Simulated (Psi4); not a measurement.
**C2HBF (SMILES C#C[B]F): UMP2.5/6-31++G(d,p) (Cartesian functions)**

Aim: the vertical ionisation energy of C2HBF at UMP2.5/6-31++G** (Cartesian functions), from 2 runs. 

Program for the calculation: Psi4 1.11.

1 further run of the same task is left out (set aside as unsound or not needed).

## Step 1: The system as given

C2HBF: 5 atoms, total charge 0, spin state doublet. As SMILES, `C#C[B]F`. The shape is that of a GFN2-xTB optimisation.

Bond lengths: C1–C2 1.222 Å, C2–B3 1.456 Å, B3–F4 1.309 Å, C1–H5 1.051 Å. Angles: C1–C2–B3 166.7°, C2–B3–F4 133.2°, C2–C1–H5 175.3°.

## Step 2: A single-point energy at UMP2.5/6-31++G(d,p) (Cartesian functions)

File input.json:

```json
{
  "schema_name": "qcschema_input",
  "schema_version": 1,
  "molecule": {
    "schema_name": "qcschema_molecule",
    "schema_version": 2,
    "symbols": ["C", "C", "B", "F", "H"],
    "geometry": [0.89612703, 2.23473342, -0.5678627, 0.10344361, 0.13543667, -0.02605932, -0.22882694, -2.47966083, 0.76533908, -2.19408541, -3.97583259, 0.88471308, 1.42334172, 4.08532332, -1.05611124],
    "molecular_charge": 0,
    "molecular_multiplicity": 2
  },
  "driver": "energy",
  "model": {
    "method": "mp2.5",
    "basis": "6-31++G**"
  },
  "keywords": {
    "reference": "uhf",
    "scf_type": "direct",
    "mp_type": "conv"
  }
}
```

The run is started by

```
$ psi4 --qcschema input.json -n 1 --memory 1600MB
```

stdout:

```text
Psi4 1.11 release

   => Loading Basis Set <=

    Name: 6-31++G**
    Role: ORBITAL
    Keyword: BASIS

         ---------------------------------------------------------
                                   SCF
                              UHF Reference
                        1 Threads,   1525 MiB Core
         ---------------------------------------------------------

  ==> Geometry <==

    Molecular point group: c1
    Full point group: C1

    Geometry (in Bohr), charge = 0, multiplicity = 2:

       Center              X                  Y                   Z               Mass
    ------------   -----------------  -----------------  -----------------  -----------------
         C            1.455496643750     3.512090504289    -0.877639716183    12.000000000000
         C            0.662813223750     1.412793754289    -0.335836336183    12.000000000000
         B            0.330542673750    -1.202303745711     0.455562063817    11.009305360000
         F           -1.634715796250    -2.698475505711     0.574936063817    18.998403162730
         H            1.982711333750     5.362680404289    -1.365888256183     1.007825032230

  Running in c1 symmetry.

  Rotational constants: A =      5.55093  B =      0.13318  C =      0.13006 [cm^-1]
  Rotational constants: A = 166412.71627  B =   3992.49580  C =   3898.95909 [MHz]
  Nuclear repulsion =   75.665677324250709

  Charge       = 0
  Multiplicity = 2
  Electrons    = 27
  Nalpha       = 14
  Nbeta        = 13

  ==> Algorithm <==

  SCF Algorithm Type is DIRECT.
  DIIS enabled.
  MOM disabled.
  Fractional occupation disabled.
  Guess Type is SAD.
  Energy threshold   = 1.00e-08
  Density threshold  = 1.00e-08
  Integral threshold = 1.00e-12

  ==> Primary Basis <==

  Basis Set: 6-31++G**
    Blend: 6-31++G**
    Number of shells: 36
    Number of basis functions: 82
    Number of Cartesian functions: 82
    Spherical Harmonics?: false
    Max angular momentum: 2

   => Loading Basis Set <=

    Name: (6-31++G** AUX)
    Role: JKFIT
    Keyword: DF_BASIS_SCF

  Starting with a DF guess...

  ==> Integral Setup <==

  DFHelper Memory: AOs need 0.025 GiB; user supplied 1.118 GiB.
  SCF_SUBTYPE=INCORE selected. In-core MEM_DF algorithm will be used.
  Using in-core AOs.

  ==> MemDFJK: Density-Fitted J/K Matrices <==

    J tasked:                   Yes
    K tasked:                   Yes
    wK tasked:                   No
    Memory [MiB]:              1144
    Algorithm:                 Core
    Schwarz Cutoff:           1E-12
    Mask sparsity (%):       1.8144
    Fitting Condition:        1E-10

   => Auxiliary Basis Set <=

  Basis Set: (6-31++G** AUX)
    Blend: AUG-CC-PVDZ-JKFIT
    Number of shells: 124
    Number of basis functions: 439
    Number of Cartesian functions: 439
    Spherical Harmonics?: false
    Max angular momentum: 3

  Minimum eigenvalue in the overlap matrix is 1.7426782522E-05.
  Reciprocal condition number of the overlap matrix is 2.0562216477E-06.
    Using symmetric orthogonalization.

  ==> Pre-Iterations <==

  SCF Guess: Superposition of Atomic Densities via on-the-fly atomic UHF (no occupation information).

   -------------------------
    Irrep   Nso     Nmo
   -------------------------
     A         82      82
   -------------------------
    Total      82      82
   -------------------------

  ==> Iterations <==

                           Total Energy        Delta E     RMS |[F,P]|

   @DF-UHF iter SAD:  -199.08124673672498   -1.99081e+02   0.00000e+00
   @DF-UHF iter   1:  -200.23196524539949   -1.15072e+00   5.62303e-03 ADIIS/DIIS
   @DF-UHF iter   2:  -200.33726024931619   -1.05295e-01   3.17164e-03 ADIIS/DIIS
   @DF-UHF iter   3:  -200.37475828110186   -3.74980e-02   6.96490e-04 ADIIS/DIIS
   @DF-UHF iter   4:  -200.38251506512410   -7.75678e-03   3.94272e-04 ADIIS/DIIS
   @DF-UHF iter   5:  -200.38456214022776   -2.04708e-03   2.08824e-04 ADIIS/DIIS
   @DF-UHF iter   6:  -200.38528909098781   -7.26951e-04   8.57515e-05 DIIS
   @DF-UHF iter   7:  -200.38540736780533   -1.18277e-04   5.88156e-05 DIIS
   @DF-UHF iter   8:  -200.38547830982714   -7.09420e-05   4.55992e-05 DIIS
   @DF-UHF iter   9:  -200.38555155358580   -7.32438e-05   4.13933e-05 DIIS
   @DF-UHF iter  10:  -200.38566832144144   -1.16768e-04   3.69640e-05 DIIS
   @DF-UHF iter  11:  -200.38586156040236   -1.93239e-04   2.75662e-05 DIIS
   @DF-UHF iter  12:  -200.38599752435215   -1.35964e-04   1.13102e-05 DIIS
   @DF-UHF iter  13:  -200.38600319775753   -5.67341e-06   6.53203e-06 DIIS
   @DF-UHF iter  14:  -200.38600606695718   -2.86920e-06   4.18676e-06 DIIS
   @DF-UHF iter  15:  -200.38600657175195   -5.04795e-07   2.60839e-06 DIIS
   @DF-UHF iter  16:  -200.38600701575734   -4.44005e-07   1.28399e-06 DIIS
   @DF-UHF iter  17:  -200.38600705615283   -4.03955e-08   4.55758e-07 DIIS
   @DF-UHF iter  18:  -200.38600706068115   -4.52832e-09   1.51769e-07 DIIS
   @DF-UHF iter  19:  -200.38600706125021   -5.69059e-10   6.97353e-08 DIIS
   @DF-UHF iter  20:  -200.38600706141395   -1.63737e-10   3.87977e-08 DIIS
   @DF-UHF iter  21:  -200.38600706145257   -3.86251e-11   2.69287e-08 DIIS
   @DF-UHF iter  22:  -200.38600706148287   -3.02975e-11   1.74465e-08 DIIS
   @DF-UHF iter  23:  -200.38600706150004   -1.71667e-11   9.90799e-09 DIIS

  DF guess converged.

  ==> DirectJK: Integral-Direct J/K Matrices <==

    J tasked:                  Yes
    K tasked:                  Yes
    wK tasked:                  No
    Integrals threads:           1
    Screening Type:           CSAM
    Screening Cutoff:        1E-12
    Incremental Fock:           No

   @UHF iter  24:  -200.38621551569304   -2.00386e+02   8.46237e-06 DIIS
   @UHF iter  25:  -200.38621571966212   -2.03969e-07   1.44689e-06 DIIS
   @UHF iter  26:  -200.38621572711412   -7.45200e-09   5.89838e-07 DIIS
   @UHF iter  27:  -200.38621572861297   -1.49885e-09   2.80161e-07 DIIS
   @UHF iter  28:  -200.38621572922432   -6.11351e-10   1.60926e-07 DIIS
   @UHF iter  29:  -200.38621572979832   -5.74005e-10   1.35359e-07 DIIS
   @UHF iter  30:  -200.38621573038591   -5.87590e-10   1.17480e-07 DIIS
   @UHF iter  31:  -200.38621573134475   -9.58835e-10   9.05037e-08 DIIS
   @UHF iter  32:  -200.38621573218532   -8.40572e-10   5.86730e-08 DIIS
   @UHF iter  33:  -200.38621573257132   -3.85995e-10   3.26104e-08 DIIS
   @UHF iter  34:  -200.38621573265340   -8.20819e-11   1.91384e-08 DIIS
   @UHF iter  35:  -200.38621573267503   -2.16289e-11   1.01217e-08 DIIS
   @UHF iter  36:  -200.38621573268051   -5.48539e-12   4.20915e-09 DIIS
  Energy and wave function converged.
[... 3 lines left out ...]
   @Spin Contamination Metric:   1.394822951E-01
   @S^2 Expected:                7.500000000E-01
   @S^2 Observed:                8.894822951E-01
   @S   Expected:                5.000000000E-01
   @S   Observed:                5.000000000E-01
[... 36 lines left out ...]
    Final Occupation by Irrep:
[... 6 lines left out ...]
  @UHF Final Energy:  -200.38621573268051
[... 3 lines left out ...]
    Nuclear Repulsion Energy =             75.6656773242507086
    One-Electron Energy =                -424.1270200816136366
    Two-Electron Energy =                 148.0751270246823879
    Total Energy =                       -200.3862157326805118
[... 23 lines left out ...]
 Dipole X            :         -1.3282032            1.6328417            0.3046386
 Dipole Y            :         -3.8529292            4.6141877            0.7612585
 Dipole Z            :          1.0064878           -1.1945097           -0.1880219
[... 20 lines left out ...]
 OEINTS: Overlap, kinetic, potential, dipole, and quadrupole integrals
[... 12 lines left out ...]
  CCL_ENERGY                    => (empty)
[... 19 lines left out ...]
  DERTYPE                       => (empty)
  DF_BASIS_CC                   => (empty)
  DIE_IF_NOT_CONVERGED          => (empty)
  DIIS_MAX_VECS                 => (empty)
  DIIS_MIN_VECS                 => (empty)
  DKH_ORDER                     => (empty)
  DOCC                          => (empty)
  DO_DIIS                       => (empty)
  DO_LEVEL_SHIFT                => (empty)
  DO_SCS                        => (empty)
  DO_SOS                        => (empty)
  E3_SCALE                      => (empty)
  EA_POLES                      => (empty)
  EKT_EA                        => (empty)
  EKT_IP                        => (empty)
  EP_EA_POLES                   => (empty)
  EP_IP_POLES                   => (empty)
  EP_MAXITER                    => (empty)
  EXTERNAL_POTENTIAL_SYMMETRY   => (empty)
  E_CONVERGENCE                 => 1e-06           !
  FREEZE_CORE                   => (empty)
  FREEZE_CORE_POLICY            => (empty)
  FROZEN_DOCC                   => (empty)
  FROZEN_UOCC                   => (empty)
  INTEGRAL_PACKAGE              => (empty)
  IP_POLES                      => (empty)
  LEVEL_SHIFT                   => (empty)
  LITERAL_CFOUR                 => (empty)
  LS_THC_BASIS_TOLERANCE        => (empty)
  LS_THC_DF                     => (empty)
  LS_THC_PRUNING_SCHEME         => (empty)
  LS_THC_RADIAL_POINTS          => (empty)
  LS_THC_SPHERICAL_POINTS       => (empty)
  LS_THC_S_EPSILON              => (empty)
  LS_THC_WEIGHTS_TOLERANCE      => (empty)
  MAT_NUM_COLUMN_PRINT          => (empty)
  MAX_MOGRAD_CONVERGENCE        => (empty)
  MAX_RADIAL_MOMENT             => (empty)
  MBIS_D_CONVERGENCE            => (empty)
  MBIS_MAXITER                  => (empty)
  MBIS_PRUNING_SCHEME           => (empty)
  MBIS_RADIAL_POINTS            => (empty)
  MBIS_SPHERICAL_POINTS         => (empty)
  MOGRAD_DAMPING                => (empty)
  MOLDEN_WITH_VIRTUAL           => (empty)
  MO_MAXITER                    => (empty)
  MO_READ                       => (empty)
  MO_STEP_MAX                   => (empty)
  MO_WRITE                      => (empty)
  MP2_OS_SCALE                  => (empty)
  MP2_SOS_SCALE                 => (empty)
  MP2_SOS_SCALE2                => (empty)
  MP2_SS_SCALE                  => (empty)
  MP2_TYPE                      => (empty)
  MP_TYPE                       => CONV            !
  NAT_ORBS                      => (empty)
  NUM_FROZEN_DOCC               => (empty)
  NUM_FROZEN_UOCC               => (empty)
  NUM_GPUS                      => (empty)
  OCC_ORBS_PRINT                => (empty)
  OEPROP                        => (empty)
  OPT_METHOD                    => (empty)
  ORBITAL_OPTIMIZER_PACKAGE     => (empty)
  ORB_OPT                       => FALSE           !
  ORB_RESP_SOLVER               => (empty)
  ORTH_TYPE                     => (empty)
  OS_SCALE                      => (empty)
  PARENT_SYMMETRY               => (empty)
  PCG_BETA_TYPE                 => (empty)
  PCG_CONVERGENCE               => (empty)
  PCG_MAXITER                   => (empty)
  PCM                           => (empty)
  PE                            => (empty)
  PRINT                         => (empty)
  PRINT_NOONS                   => (empty)
  PROPERTIES                    => (empty)
  PROPERTIES_ORIGIN             => (empty)
  PUREAM                        => (empty)
  QC_MODULE                     => (empty)
  RAS1                          => (empty)
  RAS2                          => (empty)
  RAS3                          => (empty)
  RAS4                          => (empty)
  RELATIVISTIC                  => (empty)
  RELAXED                       => (empty)
  REMP_A                        => (empty)
  RESTRICTED_DOCC               => (empty)
  RESTRICTED_UOCC               => (empty)
  RMS_MOGRAD_CONVERGENCE        => (empty)
  R_CONVERGENCE                 => (empty)
  SCF_TYPE                      => DIRECT          !
  SCREENING                     => (empty)
  SCS_TYPE                      => (empty)
  SOCC                          => (empty)
  SOS_TYPE                      => (empty)
  SPIN_SCALE_TYPE               => NONE            !
  SS_SCALE                      => (empty)
  SYMMETRIZE                    => (empty)
  TPDM_ABCD_TYPE                => (empty)
  WFN                           => (empty)
  WFN_TYPE                      => OMP2.5          !
  WRITER_FILE_LABEL             => (empty)
  ZORA_BASIS_TOLERANCE          => (empty)
  ZORA_NR_DEBUG                 => (empty)
  ZORA_PRUNING_SCHEME           => (empty)
  ZORA_RADIAL_POINTS            => (empty)
  ZORA_SPHERICAL_POINTS         => (empty)

 ==============================================================================
 ==============================================================================
 ==============================================================================

                             MP2.5

 ==============================================================================
 ==============================================================================
 ==============================================================================

	MO spaces per irreps...

	IRREP   FC   AOCC  BOCC  AVIR    BVIR  FV
	==========================================
	   A     0    14    13    68     69     0
	==========================================

	Computing MP2 energy using SCF MOs (Canonical MP2)...
	==============================================================================
	Nuclear Repulsion Energy (a.u.)    :    75.66567732425071
	SCF Energy (a.u.)                  :  -200.38621573268051
	REF Energy (a.u.)                  :  -200.38621573268051
	Alpha-Alpha Contribution (a.u.)    :    -0.06805350080104
	Alpha-Beta Contribution (a.u.)     :    -0.35948002700419
	Beta-Beta Contribution (a.u.)      :    -0.06235574620700
	Scaled_SS Correlation Energy (a.u.):    -0.04346974900268
	Scaled_OS Correlation Energy (a.u.):    -0.43137603240503
	SCS-MP2 Total Energy (a.u.)        :  -200.86106151408825
	SOS-MP2 Total Energy (a.u.)        :  -200.85353976778595
	SCSN-MP2 Total Energy (a.u.)       :  -200.61573600741468
	SCS-MP2-VDW Total Energy (a.u.)    :  -200.91155479074990
	SOS-PI-MP2 Total Energy (a.u.)     :  -200.88948777048637
	MP2 Correlation Energy (a.u.)      :    -0.48988927401223
	MP2 Total Energy (a.u.)            :  -200.87610500669274
	==============================================================================

	Computing MP2.5 energy using SCF MOs (Canonical MP2.5)...
	==============================================================================
	Nuclear Repulsion Energy (a.u.)    :    75.66567732425071
	SCF Energy (a.u.)                  :  -200.38621573268051
	REF Energy (a.u.)                  :  -200.38621573268051
	Alpha-Alpha Contribution (a.u.)    :    -0.06553220788492
	Alpha-Beta Contribution (a.u.)     :    -0.36926212192587
	Beta-Beta Contribution (a.u.)      :    -0.05944972025055
	0.5 Energy Correction (a.u.)       :    -0.00435477604910
	MP2.5 Correlation Energy (a.u.)    :    -0.49424405006134
	MP2.5 Total Energy (a.u.)          :  -200.88045978274184
	==============================================================================

	total time  =          6 seconds =       0.10 minutes

    Psi4 run time: 0:00:11.11
```

The result, in JSON:

```text
{
 "driver": "energy",
 "model": {
  "method": "mp2.5",
  "basis": "6-31++G**"
 },
 "success": true,
 "return_result": -200.88045978274184,
 "properties": {
  "calcinfo_nbasis": 82,
  "calcinfo_nmo": 82,
  "calcinfo_nalpha": 14,
  "calcinfo_nbeta": 13,
  "calcinfo_natom": 5,
  "nuclear_repulsion_energy": 75.66567732425071,
  "return_energy": -200.88045978274184,
  "scf_one_electron_energy": -424.12702008161364,
  "scf_two_electron_energy": 148.0751270246824,
  "scf_dipole_moment": [0.30463855283370767, 0.7612584841357553, -0.1880218913711229],
  "scf_total_energy": -200.3862157326805,
  "scf_iterations": 36,
  "mp2_same_spin_correlation_energy": -0.13040924700804332,
  "mp2_opposite_spin_correlation_energy": -0.35948002700418963,
  "mp2_singles_energy": 0.0,
  "mp2_doubles_energy": -0.4898892740122329,
  "mp2_correlation_energy": -0.4898892740122278,
  "mp2_total_energy": -200.87610500669274
 }
}
```

Run time: 12 s. Hardware: 1 thread of INTEL XEON PLATINUM 8581C at 2.30GHz (Emerald Rapids), shared host; peak memory 0.55 GiB.

(Part 1 of 2 ends here.)
